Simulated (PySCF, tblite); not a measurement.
# C2H5BF2O: geometry, infrared bands, NMR shifts and spin-spin couplings

Wanted: the infrared bands, NMR shifts and spin-spin couplings of C2H5BF2O (`CCOB(F)F`), by calculation.

Computed with tblite 0.8.0 and PySCF 2.14.0, with density-fitted response routines of our own, on a single molecule in the gas phase. Atoms count from 0, in the outputs and in this text.

### Step 1. Starting geometry

11 atoms, charge 0, multiplicity 1; geometry from: force field or distance geometry start.

Bonds of the start (Å): C0–C1 1.48, C1–O2 1.39, O2–B3 1.44, B3–F4 1.47, B3–F5 1.45, C0–H6 1.12, C0–H7 1.13, C0–H8 1.11, C1–H9 1.13, C1–H10 1.10.

### Step 2. Geometry optimisation with GFN2-xTB

Job settings and geometry (Å):

```
{"job": {"kind": "relax", "xc": "GFN2-xTB", "basis": "xTB"}, "charge": 0, "multiplicity": 1}
C     -1.628000     0.164800    -0.318100
C     -0.233900    -0.245700    -0.062400
O      0.622700     0.715100     0.449400
B      1.970000     0.259000     0.674900
F      2.264300    -1.077400     0.141600
F      3.003200     1.234200     0.368100
H     -2.264200    -0.746900    -0.215900
H     -1.966200     0.871700     0.491200
H     -1.765600     0.581500    -1.336900
H     -0.256100    -1.058700     0.724700
H      0.259000    -0.695000    -0.942600
```

Command:

```
> OMP_NUM_THREADS=1 python probes_run.py task.json out
```

The driver reads the jobs from task.json and runs them one after another.

Log:

```text
step      E/eV     max force
  0    -589.95937    4.568
  1    -590.81078    3.145
  2    -591.18449    2.148
  3    -591.27773    0.938
  4    -591.35078    0.615
  5    -591.38044    0.566
  6    -591.40006    0.528
  7    -591.42234    0.472
  8    -591.44815    0.555
  9    -591.47788    0.507
 10    -591.50233    0.393
 11    -591.52271    0.381
 12    -591.54123    0.439
 13    -591.55836    0.438
 14    -591.57207    0.303
 15    -591.58055    0.208
 16    -591.58648    0.222
 17    -591.59200    0.212
 18    -591.59611    0.157
 19    -591.59840    0.151
 20    -591.59974    0.122
 21    -591.60091    0.101
 22    -591.60202    0.101
 23    -591.60295    0.091
 24    -591.60374    0.102
 25    -591.60460    0.099
 26    -591.60551    0.084
 27    -591.60629    0.074
 28    -591.60692    0.065
 29    -591.60756    0.097
 30    -591.60840    0.125
 31    -591.60931    0.101
 32    -591.61005    0.063
 33    -591.61052    0.056
 34    -591.61086    0.049
 35    -591.61110    0.037
 36    -591.61124    0.027
 37    -591.61134    0.033
 38    -591.61144    0.033
 39    -591.61155    0.028
 40    -591.61165    0.024
 41    -591.61175    0.030
 42    -591.61186    0.035
 43    -591.61201    0.046
 44    -591.61223    0.047
 45    -591.61252    0.042
 46    -591.61290    0.061
 47    -591.61331    0.065
 48    -591.61365    0.046
 49    -591.61385    0.035
 50    -591.61395    0.031
 51    -591.61402    0.026
 52    -591.61410    0.022
 53    -591.61415    0.015
 54    -591.61418    0.012
 55    -591.61419    0.010
```

Along the way: (not every step is listed)

```tsv
step	energy from step 0 (eV)	largest force (eV/Å)
0	0.0000	4.5684
1	-0.8514	3.1450
2	-1.2251	2.1483
3	-1.3184	0.9383
4	-1.3914	0.6145
5	-1.4211	0.5662
6	-1.4407	0.5284
7	-1.4630	0.4725
8	-1.4888	0.5551
12	-1.5819	0.4385
16	-1.6271	0.2217
20	-1.6404	0.1221
24	-1.6444	0.1019
28	-1.6475	0.0645
32	-1.6507	0.0626
36	-1.6519	0.0275
40	-1.6523	0.0244
44	-1.6529	0.0472
48	-1.6543	0.0460
50	-1.6546	0.0311
51	-1.6546	0.0257
52	-1.6547	0.0222
53	-1.6548	0.0154
54	-1.6548	0.0122
55	-1.6548	0.0104
```

Close pairs (by a distance rule), those that changed most:

```tsv
bond	before (Å)	after (Å)	change (Å)
B3–F4	1.469	1.330	-0.138
B3–F5	1.453	1.320	-0.134
O2–B3	1.440	1.314	-0.126
C0–C1	1.476	1.519	+0.044
C1–O2	1.385	1.428	+0.043
C0–H7	1.127	1.086	-0.040
C1–H9	1.132	1.095	-0.037
C0–H6	1.116	1.086	-0.030
```

The final coordinates are the input of the step that follows.

### Step 3. Infrared spectrum with GFN2-xTB

Job settings and geometry (Å):

```
{"job": {"kind": "ir", "xc": "GFN2-xTB", "basis": "xTB"}, "charge": 0, "multiplicity": 1}
C     -1.624593     0.197274    -0.274579
C     -0.275445    -0.464037    -0.048398
O      0.699464     0.552911     0.183533
B      1.985843     0.335574     0.341446
F      2.553912    -0.866948     0.305090
F      2.805924     1.347949     0.551134
H     -2.381864    -0.562095    -0.445843
H     -1.899279     0.785856     0.595911
H     -1.576738     0.856550    -1.136450
H     -0.306574    -1.126634     0.822935
H      0.024775    -1.053728    -0.920743
```

Log:

```text
mode    cm-1     km/mol
  1     -45.1      0.47
  2     125.7      1.77
  3     148.2      0.12
  4     225.9      0.09
  5     314.2     16.91
  6     411.4     13.19
  7     492.6      3.00
  8     542.8    145.87
  9     799.2      8.25
 10     819.0      3.72
 11     963.8     15.63
 12    1086.6     35.60
 13    1111.1     32.29
 14    1137.5     10.84
 15    1248.4      0.87
 16    1265.7    420.38
 17    1326.9     78.64
 18    1395.9    137.97
 19    1426.2    573.75
 20    1465.7     19.85
 21    1469.4      4.91
 22    1489.0      5.80
 23    2921.9     28.67
 24    2938.0     30.31
 25    3055.2     13.70
 26    3057.7     19.09
 27    3060.9     18.65
```

Which atoms move in the most intense modes:

```tsv
cm⁻¹	km/mol	atoms
543	145.9	B3 82 %
1087	35.6	C1 42 %, C0 20 %, O2 12 %
1111	32.3	C1 32 %, C0 16 %, H6 15 %, H8 11 %
1266	420.4	B3 73 %, F5 14 %, F4 10 %
1327	78.6	H10 36 %, H9 34 %, C1 19 %
1396	138.0	H6 27 %, H7 22 %, H8 22 %, C0 17 %
1426	573.8	B3 57 %, O2 23 %
2938	30.3	H10 54 %, H9 42 %
```

### Step 4. Nuclear shieldings: PBE0/pcSseg-1

The job, as its differences from that of step 3:

```diff
@@ -1,2 +1,2 @@
-{"job": {"kind": "ir", "xc": "GFN2-xTB", "basis": "xTB"}, "charge": 0, "multiplicity": 1}
+{"job": {"kind": "nmr", "xc": "PBE0", "basis": "pcSseg-1"}, "charge": 0, "multiplicity": 1}
 C     -1.624593     0.197274    -0.274579
```

Method: GIAO PBE0/pcSseg-1 NMR shielding, non-relativistic, gas phase.

Log:

```text
coarse grid: 9616 points
cycle   1  E = -378.5627063997  dE =  6.938e-01  |g| = 7.953e-01  |ddm| = 2.738e+00
cycle   2  E = -378.4888421589  dE =  7.386e-02  |g| = 1.064e+00  |ddm| = 8.957e-01
cycle   3  E = -378.6664011289  dE = -1.776e-01  |g| = 7.039e-02  |ddm| = 5.219e-01
cycle   4  E = -378.6670340123  dE = -6.329e-04  |g| = 4.043e-02  |ddm| = 5.442e-02
cycle   5  E = -378.6672954487  dE = -2.614e-04  |g| = 5.923e-03  |ddm| = 2.157e-02
cycle   6  E = -378.6673004093  dE = -4.961e-06  |g| = 2.206e-03  |ddm| = 4.372e-03
final grid: 94904 points
cycle   7  E = -378.7221397348  dE = -5.105e-05  |g| = 1.024e-02  |ddm| = 1.767e-02
cycle   8  E = -378.7221185759  dE =  2.116e-05  |g| = 1.524e-02  |ddm| = 1.209e-02
cycle   9  E = -378.7221575985  dE = -3.902e-05  |g| = 9.924e-04  |ddm| = 7.463e-03
cycle  10  E = -378.7221578095  dE = -2.111e-07  |g| = 2.074e-04  |ddm| = 7.959e-04
cycle  11  E = -378.7221578188  dE = -9.249e-09  |g| = 5.005e-05  |ddm| = 1.657e-04
cycle  12  E = -378.7221578192  dE = -4.154e-10  |g| = 1.473e-05  |ddm| = 3.799e-05
converged SCF energy = -378.7221578192

GIAO shielding tensors (ppm)
atom      isotropic    diamagn.    paramagn.     s11        s22        s33       span
  0 C      168.477     246.597     -78.120    152.018    168.092    185.322     33.304
  1 C      121.925     244.814    -122.889     89.877    109.287    166.611     76.734
  2 O      239.144     394.639    -155.495    133.615    281.677    302.140    168.526
  3 B       88.223     196.683    -108.460     75.442     79.874    109.353     33.911
  4 F      307.615     469.484    -161.869    185.142    351.588    386.113    200.971
  5 F      307.289     467.211    -159.922    192.229    363.465    366.173    173.943
  6 H       30.720      28.375       2.345     26.780     27.833     37.546     10.766
  7 H       30.152      29.082       1.070     26.439     28.324     35.694      9.255
  8 H       30.182      29.136       1.046     26.477     28.363     35.705      9.228
  9 H       27.533      30.315      -2.782     22.540     28.204     31.853      9.312
 10 H       27.505      30.477      -2.972     22.474     28.426     31.614      9.140
```

Wall time 12 s (1 thread of Arm Neoverse V2, shared host); peak memory 0.58 GiB.

Shifts follow as δ = σ(reference) − σ, with reference shieldings (ppm) from runs at the same level and on the same kind of geometry: 1H TMS 31.72, 13C TMS 186.9, 19F CFCl3 170.9, 17O H2O 336.1, 11B BF3·OEt2 100.1. The references are single molecules in the gas phase, so shifts against H2O, NH3, PH3, H3PO4 or CFCl3 are not on the usual liquid scales and can be off by tens of ppm. Atoms listed in one row are averaged.

```tsv
atoms	environment	σ (ppm)	δ (ppm)	δ scaled to CDCl3
C1	sp3 CH2 bonded to O	121.9	65.0	61.5
C0	methyl carbon	168.5	18.4	16.1
H9, H10	hydrogen on an sp3 CH2 bonded to O	27.52	4.20	4.06
H6, H7, H8	hydrogen on a methyl carbon	30.35	1.37	1.39
O2	oxygen bonded to C, B	239.1	96.9	–
B3	boron bonded to 2 F, O	88.2	11.8	–
F4, F5	fluorine bonded to B	307.5	-136.5	–
```

The scaled column applies a straight-line fit of computed shieldings to shifts measured in CDCl3, and one for carbons that bear F (root-mean-square error 0.16 ppm for H, 1.9 ppm for C).

The run also stored atomic charges by several schemes (e):

```tsv
atoms	Mulliken	IAO	Hirshfeld	ESP fit
C0	-0.28	-0.42	-0.12	-0.43
C1	0.01	-0.04	0.02	0.46
O2	-0.49	-0.42	-0.18	-0.61
B3	0.76	0.82	0.35	1.00
F4, F5	-0.31	-0.34	-0.16	-0.37
```

Mayer bond orders: C0–C1 1.07, C1–O2 0.82, O2–B3 1.24, B3–F4 1.05, B3–F5 1.11.

The fields below are evaluated on a grid from the run's orbitals.

Frontier orbitals at PBE0/pcSseg-1, with the share of their density that lies nearest to each atom:

```tsv
orbital	energy (eV)	lies on
HOMO	-9.34	O2 44 %; H9, H10 about 15 % each; C1 8 %
LUMO	1.36	H9, H10 about 21 % each; H6 14 %; H7, H8 about 9 % each
```

ELF in a plane through or near 7 of the atoms.

Values, 10 rows by 14 columns:
```
0.00 0.00 0.00 0.00 0.00 0.00 0.00 0.00 0.00 0.00 0.00 0.00 0.00 0.00
0.00 0.00 0.00 0.00 0.00 0.00 0.00 0.00 0.00 0.00 0.00 0.00 0.00 0.00
0.00 0.00 0.01 0.16 0.30 0.03 0.02 0.05 0.01 0.00 0.00 0.00 0.00 0.00
0.00 0.00 0.16 0.80 0.87 0.29 0.16 0.52 0.12 0.16 0.89 0.17 0.00 0.00
0.00 0.00 0.13 0.78 0.81 0.18 0.32 0.47 0.70 0.89 1.00 0.92 0.00 0.00
0.00 0.00 0.05 0.17 0.68 0.74 0.62 0.51 0.87 0.36 0.88 0.43 0.00 0.00
0.00 0.04 0.61 0.58 0.64 0.44 0.90 0.32 0.34 0.65 0.20 0.02 0.00 0.00
0.00 0.01 0.34 0.86 0.59 0.03 0.61 0.13 0.06 0.15 0.05 0.00 0.00 0.00
0.00 0.00 0.01 0.16 0.11 0.00 0.00 0.00 0.00 0.01 0.00 0.00 0.00 0.00
0.00 0.00 0.00 0.00 0.00 0.00 0.00 0.00 0.00 0.00 0.00 0.00 0.00 0.00
```
The map spans 11.0 Å across and 7.6 Å up, centred on the molecule. Atoms in the plane (x, y in Å): C0 (1.6, -0.3), C1 (0.3, 0.4), O2 (-0.7, -0.5), B3 (-2.0, -0.2), F4 (-2.5, 1.0), F5 (-2.9, -1.2), H6 (2.4, 0.4).

On the surface of density 0.002 e/bohr³ the electrostatic potential runs from -0.99 V near O2 to 1.63 V near B3.

### Step 5. Indirect couplings: B3LYP/pcJ-1

The job, as its differences from that of step 4:

```diff
@@ -1,2 +1,2 @@
-{"job": {"kind": "nmr", "xc": "PBE0", "basis": "pcSseg-1"}, "charge": 0, "multiplicity": 1}
+{"job": {"kind": "j", "xc": "B3LYP", "basis": "pcJ-1"}, "charge": 0, "multiplicity": 1}
 C     -1.624593     0.197274    -0.274579
```

Level: B3LYP/pcJ-1 indirect spin-spin coupling, non-relativistic, gas phase.

Log:

```text
coarse grid: 9616 points
cycle   1  E = -378.9901588878  dE =  6.504e-01  |g| = 8.937e-01  |ddm| = 2.572e+00
cycle   2  E = -378.8534594915  dE =  1.367e-01  |g| = 1.306e+00  |ddm| = 1.058e+00
cycle   3  E = -379.1165031499  dE = -2.630e-01  |g| = 9.692e-02  |ddm| = 6.471e-01
cycle   4  E = -379.1175814316  dE = -1.078e-03  |g| = 6.089e-02  |ddm| = 7.611e-02
cycle   5  E = -379.1181460812  dE = -5.646e-04  |g| = 8.351e-03  |ddm| = 3.042e-02
cycle   6  E = -379.1181559137  dE = -9.833e-06  |g| = 3.036e-03  |ddm| = 5.914e-03
final grid: 94904 points
cycle   7  E = -379.1747441241  dE = -1.928e-04  |g| = 6.496e-03  |ddm| = 1.434e-02
cycle   8  E = -379.1747368427  dE =  7.281e-06  |g| = 9.095e-03  |ddm| = 6.815e-03
cycle   9  E = -379.1747499339  dE = -1.309e-05  |g| = 1.046e-03  |ddm| = 4.480e-03
cycle  10  E = -379.1747500507  dE = -1.168e-07  |g| = 6.026e-04  |ddm| = 9.022e-04
cycle  11  E = -379.1747501264  dE = -7.571e-08  |g| = 3.056e-05  |ddm| = 3.691e-04
cycle  12  E = -379.1747501265  dE = -8.595e-11  |g| = 1.931e-05  |ddm| = 2.254e-05
converged SCF energy = -379.1747501265

Indirect spin-spin couplings (Hz)
  i      j    bonds     total        FC       PSO       DSO        SD
  0 C    1 C    1     39.800    40.311    -0.704     0.193         -
  0 C    2 O    2     -8.150    -8.238     0.103    -0.014         -
  0 C    3 B    3      4.165     4.071     0.150    -0.092     0.037
  0 C    4 F    4     -0.907    -0.833     0.204    -0.240    -0.039
  0 C    5 F    4     -0.293    -0.436     0.324    -0.231     0.051
  0 C    6 H    1    130.553   128.704     1.252     0.597         -
  0 C    7 H    1    135.745   134.019     1.093     0.633         -
  0 C    8 H    1    135.788   134.059     1.095     0.633         -
  0 C    9 H    2     -1.702    -1.602     0.111    -0.210         -
  0 C   10 H    2     -1.650    -1.550     0.110    -0.209         -
  1 C    2 O    1     16.276    18.241    -1.826    -0.139         -
  1 C    3 B    2      0.706     0.803    -0.049    -0.031    -0.016
  1 C    4 F    3      3.246     4.233    -0.850     0.020    -0.156
  1 C    5 F    3      1.533     1.837    -0.187    -0.407     0.290
  1 C    6 H    2      2.413     2.391     0.148    -0.125         -
  1 C    7 H    2     -6.775    -6.669     0.031    -0.136         -
  1 C    8 H    2     -6.716    -6.610     0.031    -0.137         -
  1 C    9 H    1    149.519   148.632    -0.081     0.969         -
  1 C   10 H    1    149.352   148.465    -0.088     0.975         -
  2 O    3 B    1    -32.537   -36.533     4.632    -0.238    -0.397
  2 O    4 F    2     29.901     7.328    24.123     0.107    -1.657
  2 O    5 F    2    -30.994   -40.702    12.594     0.053    -2.939
  2 O    6 H    3    -14.906   -14.980    -0.155     0.229         -
  2 O    7 H    3     -2.303    -2.226    -0.011    -0.066         -
  2 O    8 H    3     -2.235    -2.156    -0.017    -0.062         -
  2 O    9 H    2     -2.671    -2.073    -0.661     0.062         -
  2 O   10 H    2     -2.230    -1.637    -0.660     0.067         -
  3 B    4 F    1    -81.274   -42.984   -39.893     1.290     0.313
  3 B    5 F    1    -35.017     3.040   -39.661     1.253     0.350
  3 B    6 H    4      2.186     2.154     0.426    -0.401     0.008
  3 B    9 H    3      0.063     0.203    -0.147     0.021    -0.014
  3 B   10 H    3      0.381     0.533    -0.217     0.078    -0.013
  4 F    5 F    2   -135.800    56.816  -199.286    -0.905     7.575
  4 F    6 H    5      0.228     0.398     0.663    -0.821    -0.011
  4 F    7 H    5      0.433     0.553     0.832    -0.950    -0.002
  4 F    8 H    5      0.194     0.317     0.769    -0.881    -0.012
  4 F    9 H    4     -0.472     0.155    -0.766     0.366    -0.227
  4 F   10 H    4     -0.290     0.358    -0.970     0.583    -0.261
  5 F    6 H    5      1.309     1.339     1.036    -1.088     0.023
  5 F    9 H    4      0.528     0.944     0.977    -1.284    -0.109
  5 F   10 H    4      0.306     0.853     0.883    -1.296    -0.134
  6 H    7 H    2    -13.978   -14.065     2.916    -2.829         -
  6 H    8 H    2    -13.899   -13.985     2.920    -2.833         -
  6 H    9 H    3      2.027     2.109     0.402    -0.484         -
  6 H   10 H    3      1.956     2.037     0.407    -0.489         -
  7 H    8 H    2    -12.970   -13.074     2.764    -2.660         -
  7 H    9 H    3      5.332     5.430     0.360    -0.458         -
  7 H   10 H    3     15.024    15.151     2.747    -2.874         -
  8 H    9 H    3     15.055    15.182     2.754    -2.881         -
  8 H   10 H    3      5.383     5.480     0.353    -0.450         -
  9 H   10 H    2    -10.885   -10.967     2.078    -1.996         -
```

It took 28 s on 1 thread of Arm Neoverse V2, shared host; peak memory 0.86 GiB.

A choice of the couplings up to four bonds, sorted by the number of bonds, with means over like pairs; isotopes 11B, 13C, 19F, 1H, 17O:

```tsv
pair	bonds	J (Hz)	Fermi contact (Hz)	dihedral (°)
C1–H9	1	149.4	148.5	–
C0–H6	1	134.0	132.3	–
B3–F4	1	-58.1	-20.0	–
C0–C1	1	39.8	40.3	–
O2–B3	1	-32.5	-36.5	–
C1–O2	1	16.3	18.2	–
F4–F5	2	-135.8	56.8	–
H6–H7	2	-13.6	-13.7	–
H9–H10	2	-10.9	-11.0	–
C0–O2	2	-8.2	-8.2	–
C1–H6	2	-3.7	-3.6	–
O2–H9	2	-2.5	-1.9	–
C0–H9	2	-1.7	-1.6	–
H6–H9	3	7.5	7.6	–
O2–H6	3	-6.5	-6.5	–
C0–B3	3	4.2	4.1	-176
C1–F4	3	2.4	3.0	–
```

The spin-dipole term was solved for some atoms only; pairs without it lack that part.

The response was solved for the nuclei of B, C, F, H alone, so couplings that need other nuclei can be missing.

Quadrupole couplings from the field gradients of the same density:

```tsv
atom	isotope	eQq/h (MHz)	η
O2	17O	-9.175	0.01
B3	11B	2.229	0.57
```

Shifts (PBE0/pcSseg-1, scaled to CDCl3) and these couplings together give the proton spectrum at 500 MHz below. H–H couplings in it are scaled by factors fitted to measured ones, so they differ from the table. Couplings to quadrupolar nuclei are left out.

1H NMR δ 4.06 (q, J = 6.8 Hz, 2H), 1.39 (t, J = 6.8 Hz, 3H). The letters are first-order; like nuclei with unlike couplings give more lines.

### Step 6. What came out

| quantity | value |
| --- | --- |
| strongest single infrared mode (GFN2-xTB) | 1426 cm⁻¹, 574 km/mol |
| zero-point energy (GFN2-xTB) | 49.0 kcal/mol |
| 13C shifts against TMS (PBE0/pcSseg-1) | 65.0, 18.4 ppm |
| 1H shifts against TMS (PBE0/pcSseg-1, means over atoms taken as alike) | 4.20, 1.37 ppm |
| 17O shifts against H2O (PBE0/pcSseg-1) | 96.9 ppm |
| 11B shifts against BF3·OEt2 (PBE0/pcSseg-1) | 11.8 ppm |
| 19F shifts against CFCl3 (PBE0/pcSseg-1, means over atoms taken as alike) | -136.5 ppm |
| surface potential, least and greatest | -0.99 V and 1.63 V |
| largest coupling of the table (B3LYP/pcJ-1) | 1J(C,H) C1–H9, 149.4 Hz |

**Reading.** Over 55 steps the energy fell by 1.655 eV; of the close pairs, B3–F4 changed most, 1.469 to 1.330 Å. The lowest mode is imaginary (45i cm⁻¹), so the xTB geometry is not a minimum. The strongest single mode, at 1426 cm⁻¹, moves mainly B3. Unscaled tight-binding wavenumbers are off by several per cent, some by more. Its intensities can rank the bands wrongly. The most deshielded hydrogen is H9, H10 (mean) (hydrogen on an sp3 CH2 bonded to O), at 4.20 ppm: its carbon carries O, which withdraws density. At PBE0/pcSseg-1: Shielding is most anisotropic at F4, F5 (span 187 ppm, paramagnetic term -161 ppm). Of the pairs tabulated at B3LYP/pcJ-1, C1–H9 (mean over like pairs) couples most strongly (149.4 Hz; Fermi contact 148.5 Hz). Couplings across rotatable bonds belong to this one conformer; where others are populated, the observed values are averages. Density functionals describe couplings to fluorine poorly, F–F couplings above all, so those rows are rough.
